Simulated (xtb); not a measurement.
# C3H8AsN (SMILES [H]/N=C/CC[AsH2]): GFN1-xTB

Aim: the energy change on altering one bond length of C3H8AsN at GFN1-xTB, from 2 runs. 

Program for the calculation: xtb 6.7.1.

6 further runs of the same task are left out: 6 set aside as unsound or not needed.

## 1. The system as given

C3H8AsN has 13 atoms, charge 0, and is taken as a singlet. SMILES: `[H]/N=C/CC[AsH2]`. Geometry: a GFN2-xTB relaxation, a rough one for these elements and not checked as a minimum. This is one conformer, not always the lowest.

Bond lengths: N1–C2 1.249 Å, C2–C3 1.489 Å, C3–C4 1.530 Å, C4–As5 1.994 Å, N1–H6 1.017 Å, C2–H7 1.110 Å, C3–H8 1.092 Å, C3–H9 1.096 Å, C4–H10 1.095 Å, C4–H11 1.092 Å, As5–H12 1.501 Å, As5–H13 1.504 Å. Some angles: N1–C2–C3 121.5°, C2–C3–C4 110.7°, C3–C4–As5 112.9°, N1–C2–H7 125.0°, C3–C2–H7 113.4°, C2–N1–H6 116.4°, C2–C3–H8 109.3°, C2–C3–H9 108.0°, C4–C3–H8 110.9°, C4–C3–H9 109.1°.

## 2. Energy and forces at GFN1-xTB

File .CHRG:

```
0
```

File .UHF:

```
0
```

File mol.xyz:

```xyz
13

N     -1.478210    -0.560040     1.884470
C     -0.504920    -0.039380     1.299100
C      0.451500    -0.855150     0.501340
C      0.455690    -0.407030    -0.961590
As     0.852250     1.535630    -1.175710
H     -2.085180     0.070610     2.402030
H     -0.264810     1.044520     1.302310
H      0.182120    -1.909760     0.584640
H      1.452910    -0.711080     0.922770
H      1.233530    -0.962300    -1.495080
H     -0.502710    -0.648920    -1.425740
H      0.792940     1.465330    -2.674350
H     -0.585080     1.977570    -1.164180
```

Run with:

```
xtb mol.xyz --grad --gfn 1 | tee out.txt
```

Log:

```text
* xtb version 6.7.1
[...]
          :  # basis functions                  42          :
[...]
          :  # electrons                        30          :
[...]
          :  Hamiltonian                  GFN1-xTB          :
[...]
          :  net charge                          0          :
          :  unpaired electrons                  0          :
[...]
   *** convergence criteria satisfied after 11 iterations ***
[...]
         ::                     SUMMARY                     ::
         :::::::::::::::::::::::::::::::::::::::::::::::::::::
         :: total energy             -16.176823175452 Eh    ::
         :: gradient norm              0.019930418420 Eh/a0 ::
         :: HOMO-LUMO gap              4.323729098854 eV    ::
         ::.................................................::
         :: SCC energy               -16.358411179117 Eh    ::
         :: -> electrostatic           0.019249853587 Eh    ::
         :: repulsion energy           0.186530837710 Eh    ::
         :: dispersion energy         -0.004942834044 Eh    ::
         :: halogen bond corr.         0.000000000000 Eh    ::
         :: add. restraining           0.000000000000 Eh    ::
         :: total charge              -0.000000000000 e     ::
         :::::::::::::::::::::::::::::::::::::::::::::::::::::
[...]
        15        2.0000           -0.4144339             -11.2773 (HOMO)
        16                         -0.2555398              -6.9536 (LUMO)
[...]
     #   Z sym  total        # sym  WBO       # sym  WBO       # sym  WBO
 ---------------------------------------------------------------------------
     1   7      3.021 --     2      1.957     6      0.951
     2   6      3.963 --     1      1.957     3      1.029     7      0.944
     3   6      3.997 --     2      1.029     4      1.001     8      0.974
                             9      0.967
     4   6      3.991 --     3      1.001    11      0.983     5      0.981
                            10      0.979
     5  33      2.986 --    13      0.987    12      0.984     4      0.981
     6   1      0.981 --     1      0.951
     7   1      1.002 --     2      0.944
     8   1      1.012 --     3      0.974
     9   1      1.010 --     3      0.967
    10   1      1.005 --     4      0.979
    11   1      1.002 --     4      0.983
[...]
          | TOTAL ENERGY              -16.176823175452 Eh   |
          | GRADIENT NORM               0.019930418420 Eh/α |
          | HOMO-LUMO GAP               4.323729098854 eV   |
           -------------------------------------------------
[...]
```

Standard error:

```text
normal termination of xtb
```

It took 0.026 s on 1 thread of Arm Neoverse V2, shared host.

## 3. The distorted shape at the same level

File struc.tmol:

```
$coord
     -3.156394428153     -2.696892403142      3.556279373385  n
     -1.317142888316     -1.712987599094      2.450090391813  c
      0.490228971798     -3.254569479780      0.942542478632  c
      0.498146924260     -2.407745408813     -1.821994560867  c
      1.247536716242      1.263349944453     -2.226622718672  as
     -4.303401494018     -1.505136622646      4.534326026447  h
     -0.500418375062      1.973856731694      2.461009229361  h
     -0.018825451654     -5.247493548072      1.099956664813  h
      2.382619610260     -2.982316637005      1.738929759333  h
      1.968051493039     -3.457053634034     -2.830144551094  h
     -1.312966593581     -2.864851261098     -2.699110941612  h
      1.135457059790      1.130502197892     -5.058641878081  h
     -1.468623334466      2.098495507970     -2.204834176455  h
$end
```

Run with:

```
xtb struc.tmol --json --grad --gfn 1 > out.txt 2> xtb.err
```

Log:

```text
* xtb version 6.7.1
[...]
          :  # basis functions                  42          :
[...]
          :  # electrons                        30          :
[...]
          :  Hamiltonian                  GFN1-xTB          :
[...]
          :  net charge                          0          :
          :  unpaired electrons                  0          :
[...]
   *** convergence criteria satisfied after 13 iterations ***
[...]
         ::                     SUMMARY                     ::
         :::::::::::::::::::::::::::::::::::::::::::::::::::::
         :: total energy             -16.072170417895 Eh    ::
         :: gradient norm              0.076590210086 Eh/a0 ::
         :: HOMO-LUMO gap              2.553102358795 eV    ::
         ::.................................................::
         :: SCC energy               -16.239289911486 Eh    ::
         :: -> electrostatic           0.015897488962 Eh    ::
         :: repulsion energy           0.172373883303 Eh    ::
         :: dispersion energy         -0.005254389713 Eh    ::
         :: halogen bond corr.         0.000000000000 Eh    ::
         :: add. restraining           0.000000000000 Eh    ::
         :: total charge               0.000000000000 e     ::
         :::::::::::::::::::::::::::::::::::::::::::::::::::::
[...]
        15        2.0000           -0.4036312             -10.9834 (HOMO)
        16                         -0.3098064              -8.4303 (LUMO)
[...]
     #   Z sym  total        # sym  WBO       # sym  WBO       # sym  WBO
 ---------------------------------------------------------------------------
     1   7      3.245 --     2      2.079     6      0.916     7      0.151
     2   6      3.857 --     1      2.079     3      1.036     7      0.619
     3   6      3.994 --     2      1.036     4      0.998     9      0.964
                             8      0.956
     4   6      3.983 --     3      0.998    11      0.987    10      0.983
                             5      0.960
     5  33      3.125 --    13      0.986    12      0.972     4      0.960
                             7      0.135
     6   1      0.976 --     1      0.916
     7   1      0.992 --     2      0.619     1      0.151     5      0.135
     8   1      1.012 --     3      0.956
     9   1      1.016 --     3      0.964
    10   1      1.004 --     4      0.983
[...]
          | TOTAL ENERGY              -16.072170417895 Eh   |
          | GRADIENT NORM               0.076590210086 Eh/α |
          | HOMO-LUMO GAP               2.553102358795 eV   |
           -------------------------------------------------
[...]
```

Standard error:

```text
normal termination of xtb
```

Run time: 0.026 s. Hardware: 1 thread of Arm Neoverse V2, shared host.

## 4. Results

At GFN1-xTB:

| quantity | value |
| --- | --- |
| first shape: total energy | -16.17682 Eh |
| first shape: dipole moment | 1.06 D |
| first shape: HOMO energy | -11.28 eV |
| first shape: LUMO energy | -6.95 eV |
| first shape: HOMO–LUMO gap | 4.32 eV |
| first shape: dispersion energy | -12.98 kJ/mol |
| first shape: largest force on an atom | 0.654 eV/Å |
| distorted shape: total energy | -16.07217 Eh |
| distorted shape: dipole moment | 1.32 D |
| distorted shape: HOMO energy | -10.98 eV |
| distorted shape: LUMO energy | -8.43 eV |
| distorted shape: HOMO–LUMO gap | 2.55 eV |
| distorted shape: dispersion energy | -13.80 kJ/mol |
| distorted shape: largest force on an atom | 2.937 eV/Å |
| energy change with the C2–H7 bond stretched from 1.110 to 1.998 Å | 2.848 eV |

**Reading.** With the C2–H7 bond stretched from 1.110 to 1.998 Å the energy rises by 2.85 eV (275 kJ/mol). The first shape isn't relaxed at this level, so the change isn't measured from a minimum. The largest force (first shape) is 0.65 eV/Å: the shape isn't a stationary point for this species at this level. Mulliken charges (first shape) run from -0.42 on N1 to +0.20 on H6. Mulliken charges (distorted shape) run from -0.35 on N1 to +0.22 on H6.
